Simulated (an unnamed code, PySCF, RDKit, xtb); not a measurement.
# Solving C3NaO, step by step

Given the formula C3NaO (odd number of electrons) and nothing else, which arrangement of the atoms is the most stable in the gas at 200 K, and what are its properties?

The funnel: GFN2-xTB relaxations, single points with a density functional, relaxations at B3LYP/6-31G*, harmonic vibrations, and a last energy at a higher level. All values are calculated.

3 further runs of the same task are left out: 1 that didn't finish, 2 set aside as unsound or not needed.

## Step 1: Possible bonding patterns

All bonding patterns within simple valence rules are listed by program: one Lewis structure each, at most two rings and one unusual centre or charged pair. O–O, O–halogen and N–halogen bonds and N–N–N chains are not drawn. That gives 21 candidates.

c016 [Na]/[C]=C1/[C]O1; c078 O=[C]1[C]=[C+][Na-]1; c147 [C+]1=C2O[C]2[Na-]1; c168 [Na][C]1=C2O[C]12; c231 [Na][C@]12[C]=C1O2; c255 [Na][C]1=[C]O[C]1; c268 [Na]/[C]=C1\[C]O1; c439 O=c1[c][c]1[Na]; c506 [C]1=[C]2O[C+]1[Na-]2; c543 [C]1=[C]2[Na-][C+]2O1; c585 [C]=C=[C][O][Na]; c653 O=C1[C]2[Na-][C+]21; c691 O=[C]C#[C][Na]; c723 [C]#C[C](=O)[Na]; c747 O=[C][C]1=[C+][Na-]1; c751 [C]#C[C+]1[O][Na-]1; c760 [C]#[C][Na-][C+]=O; c782 [C]#CO[C][Na]; c785 [C]=C1O[C]1[Na]; c839 [c]1c2[c+]1[Na-][O]2; c850 [C]=[C]([Na])[C]=O.

Candidates are built by distance geometry, with a force field where one applies, in up to four conformers (letters a to d). 9 starts with atoms placed at random are added, to find patterns that the rules miss.

## Step 2: Cheap relaxation of all starts

All 33 starts are relaxed the same way. One of them, c308 (atoms placed at random), in full:

Input file start.xyz:

```xyz
5
c308
C      0.432490    -0.022010     0.458410
C     -0.021450     0.301930    -1.094030
C      0.424250     1.830620     0.419770
Na    -1.522700    -0.175750     1.193040
O      0.243870    -1.459470    -0.841370
```

The run is started by

```console
xtb start.xyz --gfn 2 --opt --uhf 1
```

Log, shortened:

```text
* xtb version 6.7.1
[...]
          :  # basis functions                  20          :
[...]
          :  # electrons                        19          :
[...]
          :  Hamiltonian                  GFN2-xTB          :
[...]
          :  net charge                          0          :
          :  unpaired electrons                  1          :
[...]
   *** convergence criteria satisfied after 20 iterations ***
[...]
   *** GEOMETRY OPTIMIZATION CONVERGED AFTER 22 ITERATIONS ***
[...]
   *** convergence criteria satisfied after 3 iterations ***
[...]
         ::                     SUMMARY                     ::
         :::::::::::::::::::::::::::::::::::::::::::::::::::::
         :: total energy             -10.532525906232 Eh    ::
         :: gradient norm              0.000790840397 Eh/a0 ::
         :: HOMO-LUMO gap              1.434345168739 eV    ::
         ::.................................................::
         :: SCC energy               -10.671890623141 Eh    ::
         :: -> isotropic ES            0.057918456970 Eh    ::
         :: -> anisotropic ES          0.005601575884 Eh    ::
         :: -> anisotropic XC          0.002822265794 Eh    ::
         :: -> dispersion             -0.002248629176 Eh    ::
         :: repulsion energy           0.139364716909 Eh    ::
         :: add. restraining           0.000000000000 Eh    ::
         :: total charge               0.000000000000 e     ::
         :::::::::::::::::::::::::::::::::::::::::::::::::::::
[...]
        10        1.0000           -0.3147587              -8.5650 (HOMO)
        11                         -0.2620475              -7.1307 (LUMO)
[...]
     #   Z          covCN         q      C6AA      α(0)
     1   6          2.714    -0.208    33.497     9.474
     2   6          3.553     0.250    17.555     6.121
     3   6          2.714    -0.207    33.447     9.467
     4  11          2.330     0.541    70.197    27.114
     5   8          0.939    -0.376    21.176     6.172
[...]
     #   Z sym  total        # sym  WBO       # sym  WBO       # sym  WBO
 ---------------------------------------------------------------------------
     1   6      3.308 --     3      1.670     2      1.073     4      0.362
                             5      0.203
     2   6      3.890 --     5      1.731     3      1.089     1      1.073
     3   6      3.321 --     1      1.670     2      1.089     4      0.356
                             5      0.206
     4  11      0.771 --     1      0.362     3      0.356
     5   8      2.195 --     2      1.731     3      0.206     1      0.203
 ---------------------------------------------------------------------------
[...]
molecular dipole:
                 x           y           z       tot (Debye)
 q only:       -1.696       0.046       1.521
   full:       -2.465      -0.516       1.501       7.451
molecular quadrupole (traceless):
[...]
          | TOTAL ENERGY              -10.532525906232 Eh   |
          | GRADIENT NORM               0.000790840397 Eh/α |
          | HOMO-LUMO GAP               1.434345168739 eV   |
           -------------------------------------------------
[...]
```

## Step 3: Distinct minima at GFN2-xTB


```tsv
label	start	SMILES after	spin	energy (kcal/mol)	note
c723a	drawn and random	[O][C][C][C][Na] ‡	doublet	0.0	bonds changed
c585a	drawn and random	[C]1[O][Na]2[C][C]12 ‡	doublet	5.2	bonds changed
c803	random and drawn	[C]1[O][Na]2[C][C]12 ‡	doublet	5.2	
c839a	drawn	[C]1[C]2[Na]3[O][C]123 ‡	doublet	10.5	
c653a	drawn and random	[O][C]12[C]3[C]1[Na]32 ‡	doublet	12.6	
c751a	drawn	[C][C][C]1[O][Na]1 ‡	doublet	14.6	
c970	random	[C]1[C][Na]12[C][O]2 ‡	doublet	60.2	
c149	random	[O][C][Na]1[C][C]1 ‡	doublet	60.6	
c760a	drawn	[O][C][Na]1[C][C]1 ‡	doublet	60.6	bonds changed
c782a	drawn	[C]1[O][C]2[C][Na]12 ‡	doublet	61.1	bonds changed
c147a	drawn and random	[C]1[Na]2[C]3[O][C]132 ‡	doublet	65.1	
c168a	drawn	[C]12[C]34[Na]5[C]13[O]254 ‡	doublet	69.9	bonds changed
c231a	drawn	[C]12[C]34[Na]5[C]13[O]254 ‡	doublet	72.9	bonds changed
c506a	drawn	[C]12[C]3[Na]4[C]1[O]234 ‡	doublet	86.5	bonds changed
```

‡ marks the bonded skeleton alone, with all bonds drawn single: no Lewis structure was assigned that passes a check against the bond lengths.

GFN2-xTB has no spin polarisation, so it can't rank spin states and is rough for open shells.

## Step 4: Screening with a density functional

A choice of the minima (the low ones first, few conformers of a pattern, up to a cap) and the lowest that fell apart get a single point at r2SCAN-D4/def2-SVP on the tight-binding geometry, and one at HF/STO-3G for comparison. The first, c723a:

Input file input.yaml:

```yaml
basis:
  gaussian: {orbitals: def2-SVP}
crystal:
  periodic: [false, false, false]
  atoms:
    - {symbol: C, position_ang: [-0.520505, 0.184748, -0.900944]}
    - {symbol: C, position_ang: [0.650063, 0.627969, -1.078858]}
    - {symbol: C, position_ang: [1.802764, 1.143950, -1.356431]}
    - {symbol: Na, position_ang: [-1.693034, -1.207864, 0.475095]}
    - {symbol: O, position_ang: [2.830708, 1.641758, -1.650729]}
scf: {lower_state_search: off}
hamiltonian: {xc: {name: r2SCAN}, dispersion: d4}
magnetization: {spin_polarized: true, initial_magnetization: 1}
```

The run is started by

```console
dft run input.yaml --threads 1 --pin off --max-ram 2610MiB --events-out events.jsonl --progress --plain --runs-dir runs
```

Log, shortened:

```text
Warning: RAYON_NUM_THREADS=1 ignored (pool sized by the plan → 1); use --threads N
Functional definition: r2SCAN
  name "r2SCAN"
[...]
792 factors; their error is unknown
[...]
mean field -9561.50194072 eV, -351.3787153027 hartree, gradient 4.6e-6 eV, S^2 0.760132; 0 other end points of the search recorded, 0 dependent functions left out
reference -9561.50196174 eV, -351.3787160750 hartree; 19, 18 occupied and 52, 53 virtual orbitals, 792 factors
Total energy: -9561.52401222 eV, -351.3795264154 hartree
Checks for a lower state left out: stability, starts, cluster_reference, orbital_swaps, neighbouring_geometries, increment
```

It took 7.8 s on 1 thread of Arm Neoverse N1, shared host.

Relative energies in kcal/mol, each column from its lowest structure that stays in one piece:

```tsv
label	SMILES	spin	GFN2-xTB	HF/STO-3G	r2SCAN-D4/def2-SVP
c723a	[O][C][C][C][Na] ‡	doublet	0.0	0.0	0.0
c839a	[C]1[C]2[Na]3[O][C]123 ‡	doublet	10.5	16.8	5.1
c803	[C]1[O][Na]2[C][C]12 ‡	doublet	5.2	0.8	5.8
c585a	[C]1[O][Na]2[C][C]12 ‡	doublet	5.2	1.4	5.9
c653a	[O][C]12[C]3[C]1[Na]32 ‡	doublet	12.6	33.8	19.9
c751a	[C][C][C]1[O][Na]1 ‡	doublet	14.6	10.8	21.2
```

‡ marks the bonded skeleton alone, with all bonds drawn single: no Lewis structure was assigned that passes a check against the bond lengths.

## Step 5: Relaxing the best candidates

5 candidates are relaxed at B3LYP/6-31G* (chosen among the lowest in one piece). The first, c723a:

Input file input.yaml:

```yaml
crystal:
  periodic: [false, false, false]
  atoms:
    - symbol: C
      position_ang: [-0.520505, 0.184748, -0.900944]
    - symbol: C
      position_ang: [0.650063, 0.627969, -1.078858]
    - symbol: C
      position_ang: [1.802764, 1.143950, -1.356431]
    - symbol: Na
      position_ang: [-1.693034, -1.207864, 0.475095]
    - symbol: O
      position_ang: [2.830708, 1.641758, -1.650729]
basis:
  gaussian:
    orbitals: 6-31G_st_-spherical.json
magnetization:
  spin_polarized: true
  initial_magnetization: 1
hamiltonian:
  xc: {name: B3LYP}
relax:
  f_tol: 0.003
```

The basis set 6-31G* is read from a file made from the Basis Set Exchange's data (not shown).

The run is started by

```console
dft run input.yaml --threads 1 --pin off --max-ram 2610MiB --events-out events.jsonl --progress --plain --runs-dir runs
```

Log, shortened:

```text
Warning: RAYON_NUM_THREADS=1 ignored (pool sized by the plan → 1); use --threads N
[...]
Functional definition: B3LYP
  name "B3LYP"
[...]
776 factors; integrals over basis functions are off by at most 2.0e-4 eV
[...]
mean field -9570.45486729 eV, -351.7077292857 hartree, gradient 4.2e-7 eV, S^2 0.757425; 4 other end points of the search recorded, 0 dependent functions left out
[...]
reference -9570.45509747 eV, -351.7077377444 hartree; 19, 18 occupied and 55, 56 virtual orbitals, 776 factors
relax step   1: F+E_penalty+E_count = -9570.45486729 eV  Δ(F+E_penalty+E_count) = +0.000e0 eV  max|allowed force component| = 9.241e-1 eV/Å  Δτ_max = 0.0000 Å  (175 SCF iters, accepted)
[...]
relax step   6: F+E_penalty+E_count = -9570.48301041 eV  Δ(F+E_penalty+E_count) = -4.451e-5 eV  max|allowed force component| = 1.028e-2 eV/Å  Δτ_max = 0.0075 Å  (53 SCF iters, accepted)
[...]
relax step   7: F+E_penalty+E_count = -9570.48302335 eV  Δ(F+E_penalty+E_count) = -1.294e-5 eV  max|allowed force component| = 2.107e-3 eV/Å  Δτ_max = 0.0017 Å  (54 SCF iters, accepted)
776 factors; integrals over basis functions are off by at most 1.9e-4 eV
[...]
mean field -9570.48302335 eV, -351.7087640018 hartree, gradient 5.6e-6 eV, S^2 0.757986; 5 other end points of the search recorded, 0 dependent functions left out
[...]
reference -9570.48325233 eV, -351.7087724165 hartree; 19, 18 occupied and 55, 56 virtual orbitals, 776 factors
Total energy: -9570.48325233 eV, -351.7087724165 hartree
Atom 0 at    -0.468032     0.127454    -0.811236 Å, force     0.001671     0.001467    -0.001344 eV/Å
Atom 1 at     0.673233     0.634809    -1.080733 Å, force     0.001255     0.000111     0.000711 eV/Å
Atom 2 at     1.814699     1.176492    -1.393412 Å, force    -0.002023     0.000116    -0.001624 eV/Å
Atom 3 at    -1.801438    -1.221263     0.456828 Å, force    -0.002107    -0.001816     0.001607 eV/Å
Atom 4 at     2.851534     1.673070    -1.683315 Å, force     0.001203     0.000122     0.000649 eV/Å
Dipole moment:    -1.039380    -0.742266     0.598788 e Å
```

Run time: 1.9 min. Hardware: 1 thread of Arm Neoverse N1, shared host.

Energy change by step (eV): 0.0000, -0.0194, -0.0240, -0.0277, -0.0281, -0.0281, -0.0282.

After the run. Bond lengths: C1–C2 1.278 Å, C2–C3 1.302 Å, C1–Na4 2.281 Å, C3–O5 1.186 Å. Angles: C1–C2–C3 177.8°, C2–C1–Na4 150.9°, C2–C3–O5 179.7°.

## Step 6: The relaxed candidates

```tsv
label	spin	r2SCAN-D4/def2-SVP (kcal/mol)	B3LYP/6-31G*, relaxed (kcal/mol)	time	note
c723a	doublet	0.0	0.0	1.9 min	
c585a	doublet	5.9	3.9	1.8 min	same minimum as c803
c803	doublet	5.8	3.9	97 s	
c839a	doublet	5.1	7.0	65 s	
c653a	doublet	19.9	12.5	2.3 min	rearranged to [O][C]1[C]2[Na][C]12 ‡
```

‡ marks the bonded skeleton alone, with all bonds drawn single: no Lewis structure was assigned that passes a check against the bond lengths.

c723a: Bond lengths: C1–C2 1.278 Å, C2–C3 1.302 Å, C1–Na4 2.281 Å, C3–O5 1.186 Å. Angles: C1–C2–C3 177.8°, C2–C1–Na4 150.9°, C2–C3–O5 179.7°.

c585a: Bond lengths: C1–C2 1.263 Å, C2–C3 1.379 Å, C1–Na4 2.556 Å, C2–Na4 2.370 Å, C3–O5 1.226 Å, Na4–O5 2.436 Å. Angles: C1–C2–C3 168.7°, C1–C2–Na4 83.5°, C3–C2–Na4 85.2°, C2–C1–Na4 67.1°, C2–C3–O5 130.3°, C1–Na4–C2 29.4°, C1–Na4–O5 88.3°, C2–Na4–O5 58.9°, C3–O5–Na4 85.5°.

c803: Bond lengths: C1–C3 1.379 Å, C2–C3 1.263 Å, C2–Na4 2.556 Å, C3–Na4 2.370 Å, C1–O5 1.226 Å, Na4–O5 2.436 Å. Angles: C1–C3–C2 168.7°, C1–C3–Na4 85.2°, C2–C3–Na4 83.5°, C3–C1–O5 130.3°, C3–C2–Na4 67.1°, C2–Na4–C3 29.4°, C2–Na4–O5 88.3°, C3–Na4–O5 58.9°, C1–O5–Na4 85.5°.

c839a: Bond lengths: C1–C2 1.398 Å, C1–C3 1.363 Å, C2–C3 1.466 Å, C2–Na4 2.444 Å, C3–Na4 2.387 Å, C2–O5 1.236 Å, Na4–O5 2.304 Å. Some angles: C1–C2–C3 56.8°, C1–C2–Na4 127.0°, C1–C2–O5 164.3°, C3–C2–Na4 70.2°, C3–C2–O5 138.9°, Na4–C2–O5 68.7°, C2–C1–C3 64.2°, C1–C3–C2 59.1°, C1–C3–Na4 133.6°, C2–C3–Na4 74.5°.

## Step 7: Vibrations and thermal terms

The lowest few in one piece go on as finalists (c653a drops out). Harmonic vibrations at B3LYP/6-31G* test each finalist and give the zero-point energy and the thermal terms. The first, c723a:

Input file input.yaml:

```yaml
basis:
  gaussian: {orbitals: 6-31G_st_-spherical.json}
crystal:
  periodic: [false, false, false]
  atoms:
    - {symbol: C, position_ang: [-0.468032, 0.127454, -0.811236]}
    - {symbol: C, position_ang: [0.673233, 0.634809, -1.080733]}
    - {symbol: C, position_ang: [1.814699, 1.176492, -1.393412]}
    - {symbol: Na, position_ang: [-1.801438, -1.221263, 0.456828]}
    - {symbol: O, position_ang: [2.851534, 1.673070, -1.683315]}
magnetization: {spin_polarized: true, initial_magnetization: 1}
hamiltonian: {xc: {name: B3LYP}}
scf: {lower_state_search: off}
phonons: {}
```

The basis set 6-31G* is read from a file made from the Basis Set Exchange's data (not shown).

The run is started by

```console
dft run input.yaml --threads 1 --pin off --max-ram 2610MiB --events-out events.jsonl --progress --plain --runs-dir runs
```

Log, shortened:

```text
Warning: RAYON_NUM_THREADS=1 ignored (pool sized by the plan → 1); use --threads N
[... 2 set-up lines as earlier in the session ...]
[...]
776 factors; integrals over basis functions are off by at most 1.9e-4 eV
[...]
mean field -9570.48302337 eV, -351.7087640025 hartree, gradient 5.7e-6 eV, S^2 0.757986; 0 other end points of the search recorded, 0 dependent functions left out
[...]
reference -9570.48325233 eV, -351.7087724166 hartree; 19, 18 occupied and 55, 56 virtual orbitals, 776 factors
[...]
776 factors; integrals over basis functions are off by at most 1.9e-4 eV
mean field -9570.48285076 eV, -351.7087576591 hartree, gradient 3.1e-6 eV, S^2 0.757936; 0 other end points of the search recorded, 0 dependent functions left out
[...]
reference -9570.48307968 eV, -351.7087660719 hartree; 19, 18 occupied and 55, 56 virtual orbitals, 776 factors
[...]
776 factors; integrals over basis functions are off by at most 1.9e-4 eV
[...]
mean field -9570.48299970 eV, -351.7087631327 hartree, gradient 1.1e-6 eV, S^2 0.758002; 0 other end points of the search recorded, 0 dependent functions left out
[...]
reference -9570.48322868 eV, -351.7087715474 hartree; 19, 18 occupied and 55, 56 virtual orbitals, 776 factors
Total energy: -9570.48325233 eV, -351.7087724166 hartree
Atom 0 at    -0.468032     0.127454    -0.811236 Å, force     0.001652     0.001457    -0.001339 eV/Å
Atom 1 at     0.673233     0.634809    -1.080733 Å, force     0.001269     0.000121     0.000709 eV/Å
Atom 2 at     1.814699     1.176492    -1.393412 Å, force    -0.001987     0.000128    -0.001636 eV/Å
Atom 3 at    -1.801438    -1.221263     0.456828 Å, force    -0.002106    -0.001815     0.001607 eV/Å
Atom 4 at     2.851534     1.673070    -1.683315 Å, force     0.001172     0.000109     0.000660 eV/Å
Dipole moment:    -1.039381    -0.742266     0.598788 e Å
Vibrations: 70.79 230.32 252.76 280.03 329.35 626.41 965.65 1833.67 2214.42 cm⁻¹, zero-point energy 0.421757 eV
Checks for a lower state left out: stability, starts, cluster_reference, orbital_swaps, neighbouring_geometries, increment
```

It took 2.5 min on 1 thread of Arm Neoverse N1, shared host.

## Step 8: Thermal terms of the finalists

At 200 K and 1 atm, ideal gas, rigid rotor and harmonic oscillator:

```tsv
label	SMILES	spin	point group	lowest mode (cm⁻¹)	zero-point (kcal/mol)	G − E (kcal/mol)
c723a	[O][C][C][C][Na] ‡	doublet	Cs	71	9.7	-1.7
c803	[C]1[O][Na]2[C][C]12 ‡	doublet	Cs	149	9.2	-2.2
c839a	[C]1[C]2[Na]3[O][C]123 ‡	doublet	Cs	165	9.8	-1.4
```

‡ marks the bonded skeleton alone, with all bonds drawn single: no Lewis structure was assigned that passes a check against the bond lengths.

## Step 9: The final energy

Each finalist gets a single point at CCSD(T)/def2-SVP + MP2/def2-TZVPP - MP2/def2-SVP.

c723a, CCSD(T)/def2-SVP:

Input file input.yaml:

```yaml
basis:
  gaussian: {orbitals: def2-SVP}
crystal:
  periodic: [false, false, false]
  atoms:
    - symbol: C
      position_ang: [-0.468032, 0.127454, -0.811236]
    - symbol: C
      position_ang: [0.673233, 0.634809, -1.080733]
    - symbol: C
      position_ang: [1.814699, 1.176492, -1.393412]
    - symbol: Na
      position_ang: [-1.801438, -1.221263, 0.456828]
    - symbol: O
      position_ang: [2.851534, 1.673070, -1.683315]
magnetization: {spin_polarized: true, initial_magnetization: 1}
correlation: {method: ccsd_t, frozen_orbitals: {O: 1, Na: 1, C: 1}}
scf: {omitted_lower_state_checks: [cluster_reference]}
```

The run is started by

```console
dft run input.yaml --threads 1 --pin off --max-ram 2610MiB --events-out events.jsonl --progress --plain --runs-dir runs
```

Log, shortened:

```text
Warning: RAYON_NUM_THREADS=1 ignored (pool sized by the plan → 1); use --threads N
Functional definition: HF
  name "HF"
[...]
697 factors; integrals over basis functions are off by at most 9.0e-4 eV
[...]
mean field -9523.97265995 eV, -349.9995396728 hartree, gradient 4.2e-8 eV, S^2 0.974426; 8 other end points of the search recorded, 0 dependent functions left out
5 core orbitals not correlated: weight in the atoms' cores, before any rotation towards them, 1.000 or more for the frozen orbitals, at most 0.000 for the correlated occupied ones
reference -9523.97265995 eV, -349.9995396728 hartree; 14, 13 occupied and 52, 53 virtual orbitals, 697 factors
second order -14.08644804 eV of doubles, -0.00000000 eV of singles
cycle   1  -13.90443779 eV  change    1.8e-1 eV  update   1.4e-1
[...]
cycle  17  -14.74923633 eV  change   -1.4e-5 eV  update   1.2e-5
perturbative correction -0.71172008 eV, -0.0261552306 hartree
Total energy: -9539.43361636 eV, -350.5677193411 hartree
Checks for a lower state left out: cluster_reference
```

Run time: 40 s. Hardware: 1 thread of Arm Neoverse N1, shared host.

## Step 10: c723a at MP2/def2-TZVPP

Input file input.yaml:

```yaml
crystal:
  periodic: [false, false, false]
  atoms:
    - {symbol: C, position_ang: [-0.468032, 0.127454, -0.811236]}
    - {symbol: C, position_ang: [0.673233, 0.634809, -1.080733]}
    - {symbol: C, position_ang: [1.814699, 1.176492, -1.393412]}
    - {symbol: Na, position_ang: [-1.801438, -1.221263, 0.456828]}
    - {symbol: O, position_ang: [2.851534, 1.673070, -1.683315]}
basis:
  gaussian: {orbitals: def2-TZVPP}
magnetization: {spin_polarized: true, initial_magnetization: 1}
correlation: {method: mp2, frozen_orbitals: {O: 1, Na: 1, C: 1}}
```

The run is started by

```console
dft run input.yaml --threads 1 --pin off --max-ram 2610MiB --events-out events.jsonl --progress --plain --runs-dir runs
```

Log, shortened:

```text
Warning: RAYON_NUM_THREADS=1 ignored (pool sized by the plan → 1); use --threads N
[... 2 set-up lines as earlier in the session ...]
[...]
1086 factors; integrals over basis functions are off by at most 7.3e-4 eV
[...]
mean field -9531.62190838 eV, -350.2806443675 hartree, gradient 2.6e-6 eV, S^2 0.969621; 8 other end points of the search recorded, 0 dependent functions left out
5 core orbitals not correlated: weight in the atoms' cores, before any rotation towards them, 1.000 or more for the frozen orbitals, at most 0.000 for the correlated occupied ones
reference -9531.62190838 eV, -350.2806443675 hartree; 14, 13 occupied and 137, 138 virtual orbitals, 1086 factors
second order -21.86598047 eV of doubles, -0.00000000 eV of singles
Total energy: -9553.48788884 eV, -351.0842043283 hartree
```

It took 65 s on 1 thread of Arm Neoverse N1, shared host.

## Step 11: c803 at CCSD(T)/def2-SVP

Input file input.yaml:

```yaml
crystal:
  periodic: [false, false, false]
  atoms:
    - {symbol: C, position_ang: [-0.139116, 0.062470, -1.090810]}
    - {symbol: C, position_ang: [0.511550, -0.622526, 1.362980]}
    - {symbol: C, position_ang: [0.189841, -0.420380, 0.158295]}
    - {symbol: Na, position_ang: [0.393022, 1.860699, 0.768099]}
    - {symbol: O, position_ang: [-0.229257, 1.215947, -1.497134]}
basis:
  gaussian: {orbitals: def2-SVP}
total_charge: 0
magnetization: {spin_polarized: true, initial_magnetization: 1}
correlation: {method: ccsd_t, frozen_orbitals: {O: 1, Na: 1, C: 1}}
scf: {omitted_lower_state_checks: [cluster_reference]}
```

The run is started by

```console
dft run input.yaml --threads 1 --pin off --max-ram 2610MiB --events-out events.jsonl --progress --plain --runs-dir runs
```

Log, shortened:

```text
Warning: RAYON_NUM_THREADS=1 ignored (pool sized by the plan → 1); use --threads N
[... 2 set-up lines as earlier in the session ...]
[...]
702 factors; integrals over basis functions are off by at most 8.6e-4 eV
[...]
mean field -9523.98243153 eV, -349.9998987715 hartree, gradient 2.6e-6 eV, S^2 0.831436; 3 other end points of the search recorded, 0 dependent functions left out
5 core orbitals not correlated: weight in the atoms' cores, before any rotation towards them, 1.000 or more for the frozen orbitals, at most 0.000 for the correlated occupied ones
reference -9523.98243153 eV, -349.9998987715 hartree; 14, 13 occupied and 52, 53 virtual orbitals, 702 factors
second order -14.32952544 eV of doubles, -0.00000000 eV of singles
cycle   1  -14.03735940 eV  change    2.9e-1 eV  update   1.4e-1
[...]
cycle  13  -14.81123623 eV  change   -4.0e-6 eV  update   1.4e-5
perturbative correction -0.72292917 eV, -0.0265671569 hartree
Total energy: -9539.51659692 eV, -350.5707688203 hartree
Checks for a lower state left out: cluster_reference
```

Run time: 30 s. Hardware: 1 thread of Arm Neoverse N1, shared host.

(Continued in part 2 of 2.)
